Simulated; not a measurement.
**C₇H₇FO: geometry at several levels**

Aim: geometry at several levels, for C₇H₇FO, with the cost of each level.

Method: the levels named in each step.

## Step 1: The starting structure

Bond lengths (14 of 16 bonds, heavy atoms first): O1–C2 1.405 Å, C2–C3 1.510 Å, C3–C4 1.388 Å, C4–C5 1.384 Å, C5–C6 1.384 Å, C6–C7 1.385 Å, C3–C8 1.389 Å, C7–C8 1.381 Å, C8–F9 1.354 Å, O1–H10 0.964 Å, C2–H11 1.096 Å, C2–H12 1.100 Å, C4–H13 1.080 Å, C5–H14 1.079 Å. Angles (14 of 25 angles, heavy atoms first): O1–C2–C3 113.8°, C2–C3–C4 121.8°, C2–C3–C8 120.7°, C4–C3–C8 117.6°, C3–C4–C5 120.9°, C4–C5–C6 120.3°, C5–C6–C7 120.0°, C6–C7–C8 118.9°, C3–C8–C7 122.4°, C3–C8–F9 118.9°, C7–C8–F9 118.7°, O1–C2–H11 105.6°, O1–C2–H12 111.0°, C3–C2–H11 109.2°.

Coordinates:

```xyz
16

O     2.7162   -0.9217    0.4131
C     1.9437    0.1541   -0.0548
C     0.4588   -0.1178   -0.0577
C    -0.0474   -1.4103   -0.0408
C    -1.4126   -1.6394   -0.0440
C    -2.2983   -0.5760   -0.0662
C    -1.8188    0.7228   -0.0874
C    -0.4535    0.9296   -0.0833
F     0.0107    2.2014   -0.1016
H     2.4721   -1.1062    1.3272
H     2.2794    0.3318   -1.0824
H     2.1459    1.0666    0.5249
H     0.6473   -2.2371   -0.0316
H    -1.7845   -2.6525   -0.0314
H    -3.3627   -0.7531   -0.0687
H    -2.4842    1.5713   -0.1058
```

## Step 2: A rough first relaxation, PBE-D4/def2-SVP

input.yaml reads:

```yaml
crystal:
  periodic: [false, false, false]
  atoms:
    - { symbol: O, position_ang: [2.71624, -0.92174, 0.41306] }
    - { symbol: C, position_ang: [1.94368, 0.15409, -0.05479] }
    - { symbol: C, position_ang: [0.4588, -0.11785, -0.05771] }
    - { symbol: C, position_ang: [-0.04741, -1.41026, -0.04084] }
    - { symbol: C, position_ang: [-1.41256, -1.63942, -0.04402] }
    - { symbol: C, position_ang: [-2.29826, -0.576, -0.06618] }
    - { symbol: C, position_ang: [-1.81878, 0.72275, -0.08737] }
    - { symbol: C, position_ang: [-0.45345, 0.92962, -0.0833] }
    - { symbol: F, position_ang: [0.01072, 2.20136, -0.10158] }
    - { symbol: H, position_ang: [2.47212, -1.10618, 1.32715] }
    - { symbol: H, position_ang: [2.27943, 0.33185, -1.08237] }
    - { symbol: H, position_ang: [2.1459, 1.0666, 0.52492] }
    - { symbol: H, position_ang: [0.64731, -2.23714, -0.03159] }
    - { symbol: H, position_ang: [-1.7845, -2.65247, -0.03145] }
    - { symbol: H, position_ang: [-3.36267, -0.75309, -0.06866] }
    - { symbol: H, position_ang: [-2.48421, 1.57125, -0.10578] }
basis:
  gaussian: { orbitals: def2-SVP }
hamiltonian:
  xc: pbe
  dispersion: d4
relax:
  f_tol: 0.03
  max_steps: 200
```

The run is started by

```bash
$ dft run input.yaml --threads 4 --pin off --max-ram 10240MiB --backend cpu --events-out ev --progress --plain --runs-dir out
```

The log of the run:

```text
Warning: RAYON_NUM_THREADS=4 ignored (pool sized by the plan → 4); use --threads N
The last accepted step is kept in <dir> (removed where the run ends without a failure and the disk answers)
Engine: dft, aarch64-unknown-linux-gnu
Functional definition: PBE
  parameter kappa = 0.804
  parameter beta = 0.06672455060314922
  exchange = pbe_x(kappa = kappa, mu = beta*pi^2/3)
  correlation = pbe_c(beta = beta)
1803 factors; their error is unknown
mean field evaluation 1: about -12100.3924 eV, gradient 7.2e1 eV
mean field evaluation 2: about -12084.6214 eV, gradient 1.1e2 eV
mean field evaluation 4: about -12113.3384 eV, gradient 9.3e0 eV
mean field evaluation 8: about -12113.5759 eV, gradient 2.3e-1 eV
mean field evaluation 16: about -12113.4697 eV, gradient 8.0e-4 eV
mean field -12113.46967453 eV, -445.1617997344 hartree, gradient 2.8e-5 eV, S^2 0.000000; 0 other end points of the search recorded, 0 dependent functions left out
the calculation of the forces begins
reference -12113.46970841 eV, -445.1618009792 hartree; 33, 33 occupied and 128, 128 virtual orbitals, 1803 factors
relax step   1: F+E_penalty+E_count = -12113.89997013 eV  Δ(F+E_penalty+E_count) = +0.000e0 eV  max|allowed force component| = 7.630e-1 eV/Å  Δτ_max = 0.0000 Å  (33 SCF iters, accepted)
these checks for a lower state are left out or cut short: starts, cluster_reference, orbital_swaps, neighbouring_geometries, increment
1803 factors; their error is unknown
mean field -12113.56843538 eV, -445.1654291288 hartree, gradient 1.2e-5 eV, S^2 0.000000; 0 other end points of the search recorded, 0 dependent functions left out
the calculation of the forces begins
reference -12113.56846965 eV, -445.1654303879 hartree; 33, 33 occupied and 128, 128 virtual orbitals, 1803 factors
relax step   2: F+E_penalty+E_count = -12113.99573653 eV  Δ(F+E_penalty+E_count) = -9.577e-2 eV  max|allowed force component| = 2.393e-1 eV/Å  Δτ_max = 0.0347 Å  (32 SCF iters, accepted)
these checks for a lower state are left out or cut short: starts, cluster_reference, orbital_swaps, neighbouring_geometries, increment
1803 factors; their error is unknown
mean field evaluation 32: about -12113.5779 eV, gradient 4.0e-1 eV
mean field -12113.57825970 eV, -445.1657901657 hartree, gradient 1.4e-5 eV, S^2 0.000000; 0 other end points of the search recorded, 0 dependent functions left out
the calculation of the forces begins
reference -12113.57829411 eV, -445.1657914303 hartree; 33, 33 occupied and 128, 128 virtual orbitals, 1803 factors
relax step   3: F+E_penalty+E_count = -12114.00444189 eV  Δ(F+E_penalty+E_count) = -8.705e-3 eV  max|allowed force component| = 5.616e-2 eV/Å  Δτ_max = 0.0136 Å  (33 SCF iters, accepted)
these checks for a lower state are left out or cut short: starts, cluster_reference, orbital_swaps, neighbouring_geometries, increment
1803 factors; their error is unknown
mean field -12113.57845700 eV, -445.1657974164 hartree, gradient 1.4e-5 eV, S^2 0.000000; 0 other end points of the search recorded, 0 dependent functions left out
the calculation of the forces begins
reference -12113.57849142 eV, -445.1657986813 hartree; 33, 33 occupied and 128, 128 virtual orbitals, 1803 factors
relax step   4: F+E_penalty+E_count = -12114.00463227 eV  Δ(F+E_penalty+E_count) = -1.904e-4 eV  max|allowed force component| = 5.286e-2 eV/Å  Δτ_max = 0.0127 Å  (32 SCF iters, accepted)
these checks for a lower state are left out or cut short: starts, cluster_reference, orbital_swaps, neighbouring_geometries, increment
1803 factors; their error is unknown
mean field -12113.57859689 eV, -445.1658025574 hartree, gradient 1.4e-5 eV, S^2 0.000000; 0 other end points of the search recorded, 0 dependent functions left out
the calculation of the forces begins
reference -12113.57863131 eV, -445.1658038221 hartree; 33, 33 occupied and 128, 128 virtual orbitals, 1803 factors
relax step   5: F+E_penalty+E_count = -12114.00481763 eV  Δ(F+E_penalty+E_count) = -1.854e-4 eV  max|allowed force component| = 1.149e-2 eV/Å  Δτ_max = 0.0047 Å  (33 SCF iters, accepted)
1803 factors; their error is unknown
mean field evaluation 64: about -12113.5786 eV, gradient 8.8e-2 eV
mean field -12113.57859689 eV, -445.1658025574 hartree, gradient 2.0e-5 eV, S^2 0.000000; 1 other end points of the search recorded, 0 dependent functions left out
the calculation of the forces begins
reference -12113.57863131 eV, -445.1658038221 hartree; 33, 33 occupied and 128, 128 virtual orbitals, 1803 factors
Total energy: -12114.00485204 eV, -445.1814671451 hartree
Atom 0 at     2.737170    -0.942258     0.396731 Å, force     0.009446    -0.011490    -0.000652 eV/Å
Atom 1 at     1.964507     0.153482    -0.048363 Å, force    -0.007740     0.007360    -0.000815 eV/Å
Atom 2 at     0.471000    -0.114232    -0.050623 Å, force    -0.000586    -0.003635    -0.001209 eV/Å
Atom 3 at    -0.043607    -1.423050    -0.034404 Å, force    -0.004571    -0.004808     0.006625 eV/Å
Atom 4 at    -1.426954    -1.660122    -0.042383 Å, force     0.001512     0.002312    -0.000488 eV/Å
Atom 5 at    -2.323172    -0.579969    -0.070867 Å, force     0.002520    -0.000451     0.000382 eV/Å
Atom 6 at    -1.835938     0.736520    -0.089996 Å, force    -0.001761    -0.004443     0.000108 eV/Å
Atom 7 at    -0.453729     0.944173    -0.081846 Å, force     0.000568     0.009055    -0.003186 eV/Å
Atom 8 at     0.019639     2.211847    -0.103631 Å, force    -0.001421    -0.007688    -0.000144 eV/Å
Atom 9 at     2.482229    -1.114717     1.322695 Å, force    -0.003867     0.005991    -0.001979 eV/Å
Atom 10 at     2.301161     0.362822    -1.088023 Å, force    -0.001492     0.002350     0.002953 eV/Å
Atom 11 at     2.167647     1.087902     0.527995 Å, force     0.000775    -0.003509     0.001287 eV/Å
Atom 12 at     0.676064    -2.255572    -0.010932 Å, force     0.000183     0.006139    -0.002555 eV/Å
Atom 13 at    -1.806595    -2.692784    -0.029019 Å, force     0.000351     0.003270    -0.000099 eV/Å
Atom 14 at    -3.409256    -0.757468    -0.077499 Å, force     0.003059     0.000896    -0.000160 eV/Å
Atom 15 at    -2.507806     1.606798    -0.110346 Å, force     0.003023    -0.001350    -0.000071 eV/Å
Dipole moment:    -0.211550    -0.086108     0.192423 e Å
```

Wall time 16 s (4 threads of Arm Neoverse V1, shared host); peak memory 0.23 GiB.

The steps of the relaxation:

| step | E - E(step 1) (eV) | largest force component (eV/Å) |
| --- | --- | --- |
| 1 | 0.0000 | 0.7630 |
| 2 | -0.0958 | 0.2393 |
| 3 | -0.1045 | 0.0562 |
| 4 | -0.1047 | 0.0529 |
| 5 | -0.1048 | 0.0115 |

Step 1 is the start.

Before: Bond lengths (14 of 16 bonds, heavy atoms first): O1–C2 1.405 Å, C2–C3 1.510 Å, C3–C4 1.388 Å, C4–C5 1.384 Å, C5–C6 1.384 Å, C6–C7 1.385 Å, C3–C8 1.389 Å, C7–C8 1.381 Å, C8–F9 1.354 Å, O1–H10 0.964 Å, C2–H11 1.096 Å, C2–H12 1.100 Å, C4–H13 1.080 Å, C5–H14 1.079 Å. Angles (14 of 25 angles, heavy atoms first): O1–C2–C3 113.8°, C2–C3–C4 121.8°, C2–C3–C8 120.7°, C4–C3–C8 117.6°, C3–C4–C5 120.9°, C4–C5–C6 120.3°, C5–C6–C7 120.0°, C6–C7–C8 118.9°, C3–C8–C7 122.4°, C3–C8–F9 118.9°, C7–C8–F9 118.7°, O1–C2–H11 105.6°, O1–C2–H12 111.0°, C3–C2–H11 109.2°.

After: Bond lengths (14 of 16 bonds, heavy atoms first): O1–C2 1.413 Å, C2–C3 1.517 Å, C3–C4 1.406 Å, C4–C5 1.404 Å, C5–C6 1.404 Å, C6–C7 1.404 Å, C3–C8 1.406 Å, C7–C8 1.398 Å, C8–F9 1.353 Å, O1–H10 0.976 Å, C2–H11 1.113 Å, C2–H12 1.117 Å, C4–H13 1.101 Å, C5–H14 1.100 Å. Angles (14 of 25 angles, heavy atoms first): O1–C2–C3 113.7°, C2–C3–C4 121.6°, C2–C3–C8 121.0°, C4–C3–C8 117.4°, C3–C4–C5 121.2°, C4–C5–C6 120.0°, C5–C6–C7 120.0°, C6–C7–C8 118.8°, C3–C8–C7 122.6°, C3–C8–F9 118.4°, C7–C8–F9 119.0°, O1–C2–H11 106.0°, O1–C2–H12 112.8°, C3–C2–H11 109.2°.

## Step 3: Relaxation, HF/STO-3G

input.yaml reads:

```yaml
crystal:
  periodic: [false, false, false]
  atoms:
    - { symbol: O, position_ang: [2.73716981, -0.94225838, 0.39673138] }
    - { symbol: C, position_ang: [1.96450736, 0.15348183, -0.04836334] }
    - { symbol: C, position_ang: [0.4710001, -0.11423241, -0.05062287] }
    - { symbol: C, position_ang: [-0.04360713, -1.42304994, -0.03440382] }
    - { symbol: C, position_ang: [-1.42695432, -1.66012223, -0.04238274] }
    - { symbol: C, position_ang: [-2.32317225, -0.57996918, -0.07086656] }
    - { symbol: C, position_ang: [-1.83593828, 0.73652035, -0.08999609] }
    - { symbol: C, position_ang: [-0.45372913, 0.94417276, -0.08184602] }
    - { symbol: F, position_ang: [0.01963934, 2.21184706, -0.10363114] }
    - { symbol: H, position_ang: [2.4822292, -1.11471708, 1.32269458] }
    - { symbol: H, position_ang: [2.30116115, 0.3628223, -1.08802267] }
    - { symbol: H, position_ang: [2.16764671, 1.08790185, 0.52799473] }
    - { symbol: H, position_ang: [0.67606352, -2.25557208, -0.01093247] }
    - { symbol: H, position_ang: [-1.80659459, -2.69278441, -0.0290185] }
    - { symbol: H, position_ang: [-3.40925581, -0.75746805, -0.07749864] }
    - { symbol: H, position_ang: [-2.50780568, 1.60679761, -0.11034584] }
basis:
  gaussian: { orbitals: STO-3G }
hamiltonian:
  xc: hf
relax:
  f_tol: 0.004
  max_steps: 150
```

The run is started by

```bash
$ dft run input.yaml --threads 4 --pin off --max-ram 10240MiB --backend cpu --events-out ev --progress --plain --runs-dir out
```

The log of the run (excerpt; [...] marks lines left out):

```text
Warning: RAYON_NUM_THREADS=4 ignored (pool sized by the plan → 4); use --threads N
[...]
Functional definition: HF
[...]
825 factors; integrals over basis functions are off by at most 1.2e-5 eV
[...]
mean field -11911.97380249 eV, -437.7569630157 hartree, gradient 1.1e-5 eV, S^2 0.000000; 0 other end points of the search recorded, 0 dependent functions left out
[...]
reference -11911.97380249 eV, -437.7569630157 hartree; 33, 33 occupied and 19, 19 virtual orbitals, 825 factors
[...]
Atom 11 at     2.176620     1.127918     0.184581 Å, force     0.000098    -0.000236    -0.000092 eV/Å
Atom 12 at     0.623805    -2.269977    -0.226182 Å, force    -0.000289    -0.000184    -0.000522 eV/Å
Atom 13 at    -1.815202    -2.663320    -0.189062 Å, force    -0.000066     0.000068     0.000515 eV/Å
Atom 14 at    -3.372041    -0.747686    -0.036900 Å, force     0.000079    -0.000268    -0.000506 eV/Å
Atom 15 at    -2.476808     1.562995     0.080451 Å, force     0.000351     0.000401    -0.000343 eV/Å
Dipole moment:    -0.266077    -0.007436     0.098230 e Å
```

It took 15 s on 4 threads of Arm Neoverse V1, shared host; peak memory 0.13 GiB.

The steps of the relaxation:

| step | E - E(step 1) (eV) | largest force component (eV/Å) |
| --- | --- | --- |
| 1 | 0.0000 | 1.8479 |
| 2 | -0.1261 | 0.3957 |
| 3 | -0.1301 | 0.1008 |
| 4 | -0.1311 | 0.0896 |
| 5 | -0.1318 | 0.0381 |
| 6 | -0.1332 | 0.0601 |
| 7 | -0.1341 | 0.1046 |
| 8 | -0.1348 | 0.0985 |
| 9 | -0.1358 | 0.0830 |
| 10 | -0.1357 | 0.1054 |
| 11 | -0.1362 | 0.0433 |
| 12 | -0.1364 | 0.0557 |
| 13 | -0.1366 | 0.0435 |
| 14 | -0.1367 | 0.0312 |
| 15 | -0.1368 | 0.0138 |
| 16 | -0.1369 | 0.0090 |
| 17 | -0.1369 | 0.0085 |
| 18 | -0.1369 | 0.0036 |
| 19 | -0.1369 | 0.0031 |

Step 1 is the start. Step 10 was tried and not accepted.

Before: Bond lengths (14 of 16 bonds, heavy atoms first): O1–C2 1.413 Å, C2–C3 1.517 Å, C3–C4 1.406 Å, C4–C5 1.404 Å, C5–C6 1.404 Å, C6–C7 1.404 Å, C3–C8 1.406 Å, C7–C8 1.398 Å, C8–F9 1.353 Å, O1–H10 0.976 Å, C2–H11 1.113 Å, C2–H12 1.117 Å, C4–H13 1.101 Å, C5–H14 1.100 Å. Angles (14 of 25 angles, heavy atoms first): O1–C2–C3 113.7°, C2–C3–C4 121.6°, C2–C3–C8 121.0°, C4–C3–C8 117.4°, C3–C4–C5 121.2°, C4–C5–C6 120.0°, C5–C6–C7 120.0°, C6–C7–C8 118.8°, C3–C8–C7 122.6°, C3–C8–F9 118.4°, C7–C8–F9 119.0°, O1–C2–H11 106.0°, O1–C2–H12 112.8°, C3–C2–H11 109.2°.

After: Bond lengths (14 of 16 bonds, heavy atoms first): O1–C2 1.435 Å, C2–C3 1.537 Å, C3–C4 1.389 Å, C4–C5 1.385 Å, C5–C6 1.388 Å, C6–C7 1.384 Å, C3–C8 1.397 Å, C7–C8 1.394 Å, C8–F9 1.357 Å, O1–H10 0.991 Å, C2–H11 1.096 Å, C2–H12 1.096 Å, C4–H13 1.083 Å, C5–H14 1.082 Å. Angles (14 of 25 angles, heavy atoms first): O1–C2–C3 113.1°, C2–C3–C4 121.0°, C2–C3–C8 120.7°, C4–C3–C8 118.3°, C3–C4–C5 121.1°, C4–C5–C6 119.9°, C5–C6–C7 120.2°, C6–C7–C8 119.5°, C3–C8–C7 121.0°, C3–C8–F9 119.6°, C7–C8–F9 119.4°, O1–C2–H11 106.1°, O1–C2–H12 111.7°, C3–C2–H11 109.5°.

[end of part 1 of 2]
